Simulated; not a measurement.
# CHGaN+ (quintet): trial inputs and their diagnosis

2 inputs are run for CHGaN+ (quintet) as typed; the log has to tell whether the result can be used and what must change.

The runs use an electronic-structure code, Gaussian basis; the settings change from run to run.

31 further runs of the same task are left out: 5 for a known fault of the program, 18 that didn't finish, 8 set aside as unsound or not needed. Runs told in other sessions of the task aren't counted.

**1. What is computed**

The geometry is a PBE0/def2-TZVP stationary point (not a proven minimum) of the parent state, kept for this charge and spin. No spin-orbit coupling is included. The filled d shell of Ga may be among the frozen orbitals whatever the setting's name suggests.

4 atoms, charge 1, spin multiplicity 5.

Atoms are counted from 1 here; the program's logs count them from 0.

Bond lengths: C1–N2 1.205 Å, C1–H4 1.088 Å, N2–Ga3 1.781 Å. Angles: N2–C1–H4 136.7°, C1–N2–Ga3 172.1°.

**2. Input 1**

in.yaml

```yaml
crystal:
  periodic: [false, false, false]
  atoms:
    - {symbol: C, position_ang: [-0.000013, -0.230756, 0.823313]}
    - {symbol: N, position_ang: [0.000044, -0.079578, -0.372411]}
    - {symbol: Ga, position_ang: [0.000002, -0.100506, -2.152825]}
    - {symbol: H, position_ang: [-0.000033, 0.410841, 1.701924]}
basis:
  gaussian: {orbitals: 6-31G, fitting: {mean_field: def2-universal-jkfit}}
total_charge: 1
correlation: {method: sc_nevpt2, electrons: outside_noble_gas, active_space: {window: {electrons: 6, orbitals: 6}}}
scf: {lower_state_search: off}
magnetization: {spin_polarized: true, initial_magnetization: 4}
```

Launch:

```
> dft run in.yaml --threads 1 --pin off --events-out ev --progress --plain --max-ram 2393MiB
```

What it wrote:

```text
Error: invalid value for `correlation.active_space`: it starts from restricted Hartree–Fock orbitals; set hamiltonian.xc: hf without magnetization.spin_polarized
```

Wall time 0.03 s (1 thread of AMD EPYC 7B13, shared host).

**Diagnosis.** The run was refused. An active space is asked on unrestricted orbitals. Cure: drop spin_polarized: true.

**3. Input 2**

in.yaml

```yaml
crystal:
  periodic: [false, false, false]
  atoms:
    - {symbol: C, position_ang: [-0.000013, -0.230756, 0.823313]}
    - {symbol: N, position_ang: [0.000044, -0.079578, -0.372411]}
    - {symbol: Ga, position_ang: [0.000002, -0.100506, -2.152825]}
    - {symbol: H, position_ang: [-0.000033, 0.410841, 1.701924]}
basis:
  gaussian: {orbitals: cc-pVDZ}
total_charge: 1
magnetization: {spin_polarized: false, initial_magnetization: 4}
hamiltonian: {xc: hf}
symmetry: c1
output: {orbitals: {seedname: orbitals}}
```

Launched as before.

What it wrote:

```text
Error: YAML parse error: error: line 13 column 1: unknown field `symmetry`, expected one of crystal, accuracy, basis, kpoints, hamiltonian, magnetization, projection, total_charge, correlation, batch, efield, external_charges, scf, relax, neb, saddle, md, ramp, phonons, dielectric, real_time, elastic, magnetic_configurations, gw, evaluate, workflow, output, checkpoint, execution
  --> <input>:13:1
   |
11 | magnetization: {spin_polarized: false, initial_magnetization: 4}
12 | hamiltonian: {xc: hf}
13 | symmetry: c1
   | ^ unknown field `symmetry`, expected one of crystal, accuracy, basis, kpoints, hamiltonian, magnetization, projection, total_charge, correlation, batch, efield, external_charges, scf, relax, neb, saddle, md, ramp, phonons, dielectric, real_time, elastic, magnetic_configurations, gw, evaluate, workflow, output, checkpoint, execution
14 | output: {orbitals: {seedname: orbitals}}
   |
```

Wall time 0.03 s (1 thread of AMD EPYC 7B13, shared host).

**Diagnosis.** The run was refused. The input holds a key that the program doesn't read here. Cure: remove it or spell it as the reference does.

**4. How the runs ended**

```
input              level    ended                                                     cause    time
    1  NEVPT2(6,6)/6-31G  refused         an active space is asked on unrestricted orbitals  0.03 s
    2  HF (ROHF)/cc-pVDZ  refused  the input holds a key that the program doesn't read here  0.03 s
```

2 refused.
